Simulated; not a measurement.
# InSe: a closer look at a trial structure, part 3 of 3

This session takes a relaxed cell of InSe and sets out to compute bands, density of states and charges, tighten the relaxation, compute its phonons and repeat the electronic structure at other levels of theory.

DFT PBE, scalar-relativistic, plane waves, PAW. Earlier steps stand in the parts before.

**5. Zone-centre modes**

The input, input.yaml:

```yaml
crystal:
  lattice:
    - [2.0979950838, 1.2112780264, 6.8420777571]
    - [-2.0979950838, 1.2112780264, 6.8420777571]
    - [0.0, -2.4225560527, 6.8420777571]
  atoms:
    - { symbol: In, position: [0.0, 0.0, 0.0] }
    - { symbol: In, position: [0.5, 0.5, 0.5] }
    - { symbol: Se, position: [0.2499957892, 0.2499957892, 0.2499957892] }
    - { symbol: Se, position: [0.7500042108, 0.7500042108, 0.7500042108] }
basis:
  ecutwfc: 420
kpoints:
  mp_grid: { grid: [12, 12, 12] }
hamiltonian:
  xc: pbe
scf:
  occupations: { method: fermi_dirac, width: 0.15 }
output:
  eigenvalues: true
phonons:
  method: dfpt
  eigenvectors: true
```

Run with:

```sh
$ dft run input.yaml --threads 1 --pin off --max-ram 3072MiB --backend cpu --events-out ev --progress --plain --runs-dir out
```

The log of the run:

```text
Warning: the atoms were moved onto the symmetric positions of the space group found under crystal.symmetry.tolerance 1.0e-5 (fractional; no operation is sought that the atoms, as they stand in a round, miss by more than twice it, and no atom is moved by as much as it), and the run uses the moved positions. Before a round's move an operation carried an atom to 1.73e-4 Å from where it should land, the largest such distance. Atom 2 (counting from 0) moved farthest, by 8.64e-5 Å; the longest move in fractions of the cell, of whichever atom, is 0.72 of the tolerance, in 1 round. To run the atoms as typed, lower crystal.symmetry.tolerance until the operations that they miss are no longer found, or set crystal.symmetry.detect: false (a key that needs symmetry detection or time reversal refuses this as the deck is read). The positions used, in the order of the run's atom list: position: [0.0, 0.0, 0.0]; position: [0.5, 0.5, 0.5]; position: [0.25, 0.25, 0.25]; position: [0.75, 0.75, 0.75]; The lattice was moved too: crystal.lattice keeps the space group found at crystal.symmetry.tolerance 1.0e-5 only nearly: the operation that it misses by the most changes a squared length by the fraction 3.50e-11. The run uses the lattice that is a stretch of the typed one, with no rotation, onto the one that keeps every operation to a double's rounding (on a very oblique basis the stretch itself rounds by more); the deck's lattice vector that moved farthest moved by 4.09e-11 Å. To run the lattice as typed, set crystal.symmetry.detect: false, as for the atoms. crystal.lattice made exact, in Å and degrees: [[2.0979950837794106, 1.2112780263952205, 6.84207775709705], [-2.0979950837794106, 1.2112780263952205, 6.84207775709705], [0.0, -2.4225560527404415, 6.842077757105901]]. Pasted over the deck's crystal.lattice, beside positions in fractional coordinates, it runs the same cell (given as lengths and angles, that cell in the form's own orientation, a rigid turn of the misfit's size from the one run here, for which a checkpoint.post_process_only pass over this run's state can be refused: where this run relaxes nothing, give such a pass this deck's own crystal.lattice, as typed; behind a relaxation, as crystal.lattice, the state's own cell, identity.cell in its checkpoint.json), and a matrix so pasted ends this notice, except on a very skew basis of the lattice, where the rounding of the pasted numbers themselves can read as a misfit: the cell is then moved again, and that move is told again. The lattice as run is in this notice's lattice.as_run_ang field (Run.prep()["deck_notices"] in Python, the deck_notice line of an events file, deck_notices of dft run --dry-run=json, or deck_notices in record.json in the deck's checkpoint.write directory).
Warning: RAYON_NUM_THREADS=1 ignored (pool sized by the plan → 1); use --threads N
band count auto-derived: 36 (N_el = 58.0; filled up to band 29; 35 by the electrons, moments and atoms)
Engine: dft, x86_64-unknown-linux-gnu
Pseudopotentials: kind: paw
Pseudopotential: In, paw, valence charge 13, recommended cutoff 420 eV (normal), In.paw
Pseudopotential: Se, paw, valence charge 16, recommended cutoff 420 eV (normal), Se.paw
Functional definition: PBE
  parameter kappa = 0.804
  parameter beta = 0.06672455060314922
  exchange = pbe_x(kappa = kappa, mu = beta*pi^2/3)
  correlation = pbe_c(beta = beta)
Crystal: 4 atoms, lattice volume = 104.325 Å³
Basis set: ecut = 420 eV, 1973 PW (Γ), exchange–correlation on 100×100×100 points (8 copies of the dense FFT grid, shifted against one another)
Bands: 36, of which v1, the nominal top of the filled ones, is band 29 counted from 1 (28 counted from 0)
Symmetry: 24 space group operations
k-points: 476 of 1728 (irreducible under 2 space group operations, time reversal used)
Non-local potential: In, projectors of the file, l = 0: 2, l = 1: 2, l = 2: 2, l = 3: 2
Non-local potential: Se, projectors of the file, l = 0: 2, l = 1: 2, l = 2: 3, l = 3: 1
PAW form: soft (Blöchl's): semilocal exchange-correlation on the pseudo side does not see the compensation charge
PAW one-centre angular grid: In, 590 points (default); XC on 64 Gauss nodes
PAW one-centre angular grid: Se, 590 points (default); XC on 64 Gauss nodes
Initial density: superposition of atomic densities (neutral atoms: chi_scale 0, normalization atom), corrected by the library's trained network
Initial wavefunctions: pseudopotential atomic-orbital guess
Functional: x = pbe(κ = 0.804, μ = 0.2195149727645171), c = pbe(β = 0.06672455060314922)
SCF iter   1: F=—  HF=-22135.656095 eV  |F-HF|=—  |Δ(HF+E_count)|=         —  Δρ=7.31e-4  dr2=4.05e-4  ethr=1.77e-3  ⟨swp⟩=7.1  Hψ=68831  notcnv=0
preconditioner: auto → LDOS  [metal: Δε(μ)=0.008 eV  Ē_g=14.057 eV  σ=0.150 eV  W_gap=0.01  n_scr=28 (ndim 8)  ℏωp=22.4 eV  f_vac=0.016  D(μ)=1.93/eV (n_scr^D=8)  β→1.0]
SCF iter   2: F=—  HF=-22135.654205 eV  |F-HF|=—  |Δ(HF+E_count)|=   1.89e-3  Δρ=1.02e-3  dr2=6.79e-4  ethr=6.98e-7  ⟨swp⟩=2.0  Hψ=34947  notcnv=0
SCF iter   3: F=—  HF=-22135.653847 eV  |F-HF|=—  |Δ(HF+E_count)|=   3.58e-4  Δρ=2.14e-4  dr2=2.40e-5  ethr=6.98e-7  ⟨swp⟩=2.2  Hψ=30805  notcnv=0
SCF iter   4: F=—  HF=-22135.653835 eV  |F-HF|=—  |Δ(HF+E_count)|=   1.26e-5  Δρ=2.11e-5  dr2=4.54e-7  ethr=4.14e-8  ⟨swp⟩=2.1  Hψ=27152  notcnv=0
SCF iter   5: F=—  HF=-22135.653872 eV  |F-HF|=—  |Δ(HF+E_count)|=   3.73e-5  Δρ=7.94e-6  dr2=5.01e-8  ethr=7.82e-10  ⟨swp⟩=2.1  Hψ=28053  notcnv=0
SCF iter   6: F=—  HF=-22135.653872 eV  |F-HF|=—  |Δ(HF+E_count)|=   4.01e-8  Δρ=1.02e-6  dr2=8.93e-10  ethr=8.64e-11  ⟨swp⟩=2.0  Hψ=31040  notcnv=0
SCF iter   7: F=—  HF=-22135.653872 eV  |F-HF|=—  |Δ(HF+E_count)|=  2.62e-10  Δρ=2.73e-7  dr2=5.35e-11  ethr=1.54e-12  ⟨swp⟩=2.0  Hψ=31353  notcnv=0
SCF iter   8: F=-22135.653872 eV  HF=-22135.653872 eV  |F-HF|=0.00e0  |Δ(HF+E_count)|=  3.27e-11  Δρ=1.80e-8  dr2=2.65e-13  ethr=1.00e-12  ⟨swp⟩=5.7  Hψ=75976  notcnv=0
SCF 1 converged in 8 iterations: F = -22135.653872 eV  dr2 = 2.65e-13
DFPT response loops at Γ: preconditioner auto → Kerker (q_TF=auto, 2.474 Å⁻¹) (partly filled bands, converged f_vac=0.016); β = 1.00, the filter's whole step (`scf.mixing.beta` (0.50) is not read by the response loops under this deck's `scf.mixing.preconditioner`; to damp them name `kerker` or `kerker_dos`, under which they read `scf.mixing.beta`, and type it under 1.00, their step now; both keys bind the ground state too); Broyden in place of MSR1
the response loops of the zone centre start from zero, take more passes and end by a threshold: the memory limit or budget leaves too little room for the subspace of the ground state's own states beside the solves, or none could be made (phonons.method)
```

Run time: 15 min. Hardware: 1 thread of Intel Xeon Platinum 8259CL at 2.50GHz (Skylake/Cascade Lake), shared host.

Time ran out before the run ended; nothing from it is used below.

**6. Level of theory: PBEsol**

The input, input.yaml:

```yaml
crystal:
  lattice:
    - [2.0648476722, 1.1921403594, 7.3009658797]
    - [-2.0648476722, 1.1921403594, 7.3009658797]
    - [0.0, -2.3842807187, 7.3009658797]
  atoms:
    - { symbol: In, position: [0.0, 0.0, 0.0] }
    - { symbol: In, position: [0.5, 0.5, 0.5] }
    - { symbol: Se, position: [0.2377340707, 0.2377340707, 0.2377340707] }
    - { symbol: Se, position: [0.7622659293, 0.7622659293, 0.7622659293] }
basis:
  ecutwfc: 420
kpoints:
  mp_grid: { grid: [12, 12, 12] }
  band_path:
    path:
      - [[0.0, 0.0, 0.0], [0.5, 0.5, 0.5], [0.81555861, 0.18444139, 0.5]]
      - [[0.5, -0.18444139, 0.18444139], [0.5, 0.0, 0.0], [0.0, 0.0, 0.0], [0.3422207, -0.3422207, 0.0]]
      - [[0.6577793, 0.0, 0.3422207], [0.5, 0.0, 0.5], [0.0, 0.0, 0.0]]
    npoints: 14
hamiltonian:
  xc: pbesol
scf:
  occupations: { method: gaussian, width: 0.1 }
  n_extra_bands: 10
output:
  forces: true
  stress: true
  eigenvalues: true
  populations: true
  dos: { projected: true, de: 0.02, nscf_kmesh: { grid: [15, 15, 15] } }
  bader: true
  write_density: true
  write_potential: true
  elf: true
  volumetric_format: npy
```

Run with:

```sh
$ dft run input.yaml --threads 1 --pin off --max-ram 3072MiB --backend cpu --events-out ev --progress --plain --runs-dir out
```

The log of the run:

```text
Warning: RAYON_NUM_THREADS=1 ignored (pool sized by the plan → 1); use --threads N
basis.fft_grid_basis auto: the FFT boxes are laid along the combinations [[1, -1, 0], [0, 1, 0], [0, -1, 1]] of the cell's own vectors, 4.130, 7.680 and 4.130 Å long. The dense box has 30×54×30 points. Along the cell's own vectors, as sized, it would have 54×54×54, 3.24 times as many. Of the 12 symmetry operations that the crystal satisfies within crystal.symmetry.tolerance (time reversal apart; of a slab, those that keep its plane) the dense box along the cell's own vectors carries 12, and the one as laid loses 8 of those. basis.fft_grid_basis: typed keeps the cell's own vectors: state it where this run's energies or levels are differenced outside the engine with another run's, or held beside a run that keeps those vectors. Those combinations have planes normal to reciprocal vector 3, as the cell's own vectors have. Each planar average written beside output.write_density, output.write_potential has a row for each plane of the box: 30. The volumetric files lie along those combinations, not along the cell's own vectors: a cube or XSF file states them, and fields.json those of NumPy files.
scf.n_extra_bands = 10 over 29 filled bands (N_el = 58.0): the run solves 39 bands
[... 4 set-up lines as earlier in the session ...]
Functional definition: PBEsol
  exchange = pbesol_x
  correlation = pbesol_c
Crystal: 4 atoms, lattice volume = 107.832 Å³
Basis set: ecut = 420 eV, 2095 PW (Γ), FFT grids on a1−a2, a2, −a2+a3, exchange–correlation on 60×108×60 points (8 copies of the dense FFT grid, shifted against one another)
Bands: 39, of which v1, the nominal top of the filled ones, is band 29 counted from 1 (28 counted from 0)
[... 2 set-up lines as earlier in the session ...]
k-points: 189 of 1728
[... 3 set-up lines as earlier in the session ...]
PAW frozen core: In, regenerated for the run's functional, and the local potential with it (the file was generated under x = pbe(κ = 0.804, μ = 0.2195149727645171), c = pbe(β = 0.06672455060314922))
PAW frozen core: Se, regenerated for the run's functional, and the local potential with it (the file was generated under x = pbe(κ = 0.804, μ = 0.2195149727645171), c = pbe(β = 0.06672455060314922))
[... 4 set-up lines as earlier in the session ...]
Functional: x = pbesol(κ = 0.804, μ = 0.12345679012345678), c = pbesol(β = 0.046)
SCF iter   1: F=—  HF=-21900.887907 eV  |F-HF|=—  |Δ(HF+E_count)|=         —  Δρ=3.10e-3  dr2=1.35e-2  ethr=1.77e-3  ⟨swp⟩=7.0  Hψ=31005  notcnv=0  defer=217
preconditioner: auto → LDOS  [metal: Δε(μ)=0.024 eV  Ē_g=15.109 eV  σ=0.100 eV  W_gap=0.13  n_scr=28 (ndim 8)  ℏωp=22.0 eV  f_vac=0.023  D(μ)=0.63/eV (n_scr^D=2)  β→1.0]
SCF iter   2: F=—  HF=-21900.881722 eV  |F-HF|=—  |Δ(HF+E_count)|=   6.19e-3  Δρ=1.51e-3  dr2=3.19e-3  ethr=2.32e-5  ⟨swp⟩=2.8  Hψ=15214  notcnv=0  defer=350
SCF iter   3: F=—  HF=-21900.880328 eV  |F-HF|=—  |Δ(HF+E_count)|=   1.39e-3  Δρ=3.41e-4  dr2=1.79e-4  ethr=5.49e-6  ⟨swp⟩=2.0  Hψ=12417  notcnv=0  defer=350
SCF iter   4: F=—  HF=-21900.880228 eV  |F-HF|=—  |Δ(HF+E_count)|=   1.01e-4  Δρ=5.73e-5  dr2=8.30e-6  ethr=3.09e-7  ⟨swp⟩=2.0  Hψ=12416  notcnv=0  defer=350
SCF iter   5: F=—  HF=-21900.880221 eV  |F-HF|=—  |Δ(HF+E_count)|=   7.09e-6  Δρ=1.54e-5  dr2=4.80e-7  ethr=1.43e-8  ⟨swp⟩=2.0  Hψ=10529  notcnv=0  defer=350
SCF iter   6: F=-21900.880220 eV  HF=-21900.880220 eV  |F-HF|=9.58e-9  |Δ(HF+E_count)|=   1.74e-7  Δρ=5.94e-6  dr2=2.35e-8  ethr=1.72e-10  ⟨swp⟩=13.5  Hψ=58111  notcnv=0
SCF 1 converged in 6 iterations: F = -21900.880220 eV  dr2 = 2.35e-8
NSCF: frozen V_eff on 101 k-points
NSCF: frozen V_eff on 344 k-points
SCF converged after 6 iterations
Free energy (F): -21900.880220 eV
Harris-Foulkes:  -21900.880220 eV  (|F-HF|=9.58e-9)
Internal energy: -21900.877240 eV  (E = F + TS)
E sigma→0 (E₀):  -21900.878730 eV
Entropy (-TS):   -0.002980 eV (-0.745 meV/atom)
Fermi energy:    8.451895 eV
--- Per-component energies (eV) ---
  E_band       = -852.618912
  E_kinetic    = 717.809760
  E_local      = -7332.094071  (includes V_loc(G=0)·N_el)
  E_nonlocal   = -448.451149
  E_hartree    = 3384.669504
  E_xc         = -632.729031
  E_vxc        = -394.414287  (∫ρ·V_xc dr)
  E_paw        = -11900.581527  (= ΣΔE_a)
  E_vpaw       = -164.799660  (= ΣTr[D̂ρ^β])
  E_aug_tail   = -0.001136  (compensation charges beyond the density's cutoff)
  E_ewald      = -5691.988297
  E_core_change = 2.488706  (= ΣΔE_core)
  E_smearing   = -0.002980  (= −TS)
  E_closure    = 0.000000  (closes the sum)
  Σ components = -21900.880220   (vs F -21900.880220, Δ=0.00e0)
--- Forces (eV/Å), atoms counted from 1 ---
  atom   1  In     0.00000000     0.00000000    -0.00000000
  atom   2  In    -0.00000000     0.00000000     0.00000000
  atom   3  Se     0.00000000    -0.00000000    -0.05745712
  atom   4  Se     0.00000000     0.00000000     0.05745712
  max |Σ_I F_I| component: 6.94e-18 eV/Å
--- Stress (GPa, compression-positive) ---
       -2.824266       0.000000       0.000000
        0.000000      -2.824266      -0.000000
        0.000000      -0.000000      -2.920341
  P = ⅓ Tr σ = -2.8563 GPa (-28.563 kbar)
--- Band table (eV; the first three rows and the last of 189) ---
  k-point 0: bands = ["-39.2722", "-39.2722", "-39.2721", "-39.2721", "-39.2717", "-39.2716", "-39.2688", "-39.2688", "-39.2687", "-39.2687", "-6.3337", "-6.3337", "-6.2977", "-6.2576", "-6.2576", "-5.8315", "-5.8315", "-5.8183", "-5.7857", "-5.7857", "-5.2933", "-4.4538", "1.6737", "5.2603", "6.2682", "6.7321", "6.7321", "6.9770", "6.9770", "9.8519", "10.6452", "11.7114", "11.7114", "14.2813", "14.6466", "14.6466", "14.8390", "15.3718", "15.3718"]
  k-point 1: bands = ["-39.2722", "-39.2722", "-39.2721", "-39.2721", "-39.2717", "-39.2716", "-39.2688", "-39.2688", "-39.2687", "-39.2687", "-6.3538", "-6.3311", "-6.2940", "-6.2603", "-6.2567", "-5.8346", "-5.8283", "-5.8149", "-5.7919", "-5.7862", "-5.2512", "-4.3973", "1.7508", "4.8558", "6.1673", "6.6036", "6.6337", "6.9682", "7.1325", "10.0861", "10.2732", "11.8671", "12.3060", "13.6463", "14.1915", "14.3240", "14.8318", "15.3369", "15.7919"]
  k-point 2: bands = ["-39.2722", "-39.2722", "-39.2721", "-39.2721", "-39.2717", "-39.2716", "-39.2688", "-39.2687", "-39.2687", "-39.2687", "-6.4085", "-6.3249", "-6.2852", "-6.2645", "-6.2534", "-5.8465", "-5.8195", "-5.8103", "-5.8004", "-5.7875", "-5.1220", "-4.2535", "1.9753", "4.1605", "5.4900", "6.3290", "6.4137", "6.8933", "7.7413", "9.4373", "11.0194", "12.1916", "12.2489", "13.1451", "13.7958", "13.9016", "14.4548", "15.8508", "16.5456"]
  k-point 188: bands = ["-39.2722", "-39.2722", "-39.2721", "-39.2721", "-39.2717", "-39.2717", "-39.2688", "-39.2688", "-39.2687", "-39.2687", "-6.3334", "-6.3334", "-6.2976", "-6.2572", "-6.2572", "-5.8319", "-5.8319", "-5.8081", "-5.7860", "-5.7860", "-5.1942", "-4.6216", "2.8549", "3.0174", "6.7740", "6.7740", "6.9087", "6.9087", "8.4524", "8.7662", "11.0223", "12.5251", "12.5251", "12.8557", "13.0311", "13.0311", "15.6275", "15.8159", "16.2538"]
--- Löwdin populations: 4 sites ---
  site symbol       q [e]
     0     In     12.8645
     1     In     12.7008
     2     Se     16.1795
     3     Se     16.1795
  spilling = 0.001303 (of n_electrons = 58.000000)
--- Bader charges: 4 sites ---
  site symbol  charge [e]  shift [e]
     0     In      0.6082     0.0000
     1     In      0.9867     0.0003
     2     Se     -0.7974     0.0001
     3     Se     -0.7975     0.0001
  estimated error of the sums over rays = 3.6e-4 e
```

It took 3.5 min on 1 thread of Intel Xeon Platinum 8259CL at 2.50GHz (Skylake/Cascade Lake), shared host; peak memory 1.1 GiB.

Site by site:

| atom | Löwdin electrons | Bader charge (e) | Bader volume (Å³) |
| --- | --- | --- | --- |
| In1 | 12.86 | +0.61 | 27.4 |
| In2 | 12.70 | +0.99 | 19.5 |
| Se3 | 16.18 | -0.80 | 30.5 |
| Se4 | 16.18 | -0.80 | 30.5 |

bands.tsv at the labelled points (eV, zero at the Fermi level; the bands nearest the Fermi level):

```
point  band 26  band 27  band 28  band 29  band 30  band 31  band 32  band 33
    Γ    -1.72    -1.72    -1.48    -1.48     1.40     2.19     3.26     3.26
    T    -1.68    -1.54    -1.54     0.00     0.31     2.57     4.07     4.07
   H2    -3.81    -2.95    -2.50    -1.10     0.16     2.44     3.10     3.96
   H0    -3.81    -2.95    -2.50    -1.10     0.16     2.44     3.10     3.96
    L    -3.11    -2.91    -1.96    -1.18    -0.51     2.70     3.44     4.26
    Γ    -1.72    -1.72    -1.48    -1.48     1.40     2.19     3.26     3.26
   S0    -3.70    -3.12    -2.46    -1.07     0.45     1.98     3.35     3.90
   S2    -3.70    -3.12    -2.46    -1.07     0.45     1.98     3.35     3.90
    F    -3.30    -3.13    -1.70    -1.53     0.66     1.88     2.49     2.94
    Γ    -1.72    -1.72    -1.48    -1.48     1.40     2.19     3.26     3.26
```

States per cell in windows of 1 eV, from dos.tsv and pdos.tsv (zero at the Fermi level):

```
from  to  total  In 5s  In 5p  Se 4p
  -6  -5   2.06   0.82   0.25   0.88
  -5  -4   1.23   0.27   0.27   0.64
  -4  -3   2.41   0.19   0.57   1.60
  -3  -2   3.32   0.16   0.58   2.52
  -2  -1   2.31   0.25   0.21   1.80
  -1   0   1.14   0.37   0.12   0.61
   0   1   1.74   0.57   0.46   0.59
   1   2   0.84   0.16   0.39   0.20
   2   3   1.85   0.10   1.26   0.25
   3   4   3.12   0.10   2.16   0.40
   4   5   2.33   0.06   1.33   0.35
   5   6   3.29   0.03   1.68   0.59
```

A further 46 or so states lie below the table's range.

Axes a, b and c in the maps are those of this run's conventional cell (a, b, c = 4.130, 4.130, 21.903 Å).

Density in a lattice plane of the grid's cell (edges 4.13 and 21.90 Å, at 0.000 of the third edge), which holds In and Se.

Values in e/Å³, 12 rows by 6 columns:
```
 0.05  0.06  0.16  0.28  0.16  0.06
 0.11  0.10  0.14  0.23  0.14  0.10
23.48  1.53  0.17  0.05  0.17  1.52
 0.03  0.05  0.12  0.22  0.12  0.05
 0.04  0.06  0.16  0.27  0.17  0.06
13.00  2.38  0.15  0.08  0.15  2.38
 0.04  0.06  0.17  0.27  0.16  0.06
 0.03  0.05  0.12  0.22  0.12  0.05
23.48  1.52  0.17  0.05  0.17  1.53
 0.11  0.10  0.14  0.23  0.14  0.10
 0.05  0.06  0.16  0.28  0.16  0.06
12.88  2.40  0.13  0.04  0.13  2.40
```
Columns run along the first of these edges and rows up along the second, over one cell in 6 and 12 even steps from the bottom left corner. Atoms in the plane (fractional): In at (0.00, 0.00), In at (0.00, 0.50), Se at (0.00, 0.24), Se at (0.00, 0.76).

ELF in the same plane.

Values, 12 rows by 6 columns:
```
0.07 0.11 0.52 0.71 0.52 0.11
0.31 0.20 0.18 0.19 0.18 0.20
0.26 0.77 0.51 0.06 0.51 0.77
0.06 0.09 0.25 0.26 0.25 0.09
0.07 0.14 0.52 0.66 0.52 0.14
0.00 0.19 0.17 0.09 0.17 0.19
0.07 0.14 0.52 0.66 0.52 0.14
0.06 0.09 0.25 0.26 0.25 0.09
0.26 0.77 0.51 0.06 0.51 0.77
0.31 0.20 0.18 0.19 0.18 0.20
0.07 0.11 0.52 0.71 0.52 0.11
0.00 0.22 0.25 0.05 0.25 0.22
```
Columns run along the first of these edges and rows up along the second, over one cell in 6 and 12 even steps from the bottom left corner. Atoms in the plane (fractional): In at (0.00, 0.00), In at (0.00, 0.50), Se at (0.00, 0.24), Se at (0.00, 0.76).

Both are smooth fields of the valence electrons: close to the nuclei they are not physical.

Maxima of ELF outside the ion cores: 0.81 in the shell around Se, 0.9 Å from Se.

**7. Comparison of the levels of theory**

| level | gap (eV) | pressure (GPa) | CPU time | against the first |
| --- | --- | --- | --- | --- |
| PBE | 0.00 | 0.0 | 3.7 min | × 1 |
| PBEsol | 0.00 | -2.9 | 3.5 min | × 0.94 |

All at the geometry relaxed with the first.

**8. Outcome**

The summary covers parts 1 to 3.

| quantity | value |
| --- | --- |
| gap | none (metal) |
| states at the Fermi level | 0.41 per eV per cell |
| Bader charges | In +0.62 to +1.03, Se -0.82 e |
| gap (PBEsol) | none (metal) |
| states at the Fermi level (PBEsol) | 0.45 per eV per cell |
| Bader charges (PBEsol) | In +0.61 to +0.99, Se -0.80 e |

**Reading.** It comes out metallic. Of the projected weight within 0.25 eV of the Fermi level, the largest part is Se 4p (44 %) and In 5s (35 %). Charge transfer between the atoms is strong (Bader charges up to 1.0 e). All levels find a metal. At this fixed cell PBEsol gives -2.9 GPa, so it would relax to a smaller volume. The final runs have no spin polarisation, so no magnetic state was tried and one may lie lower.
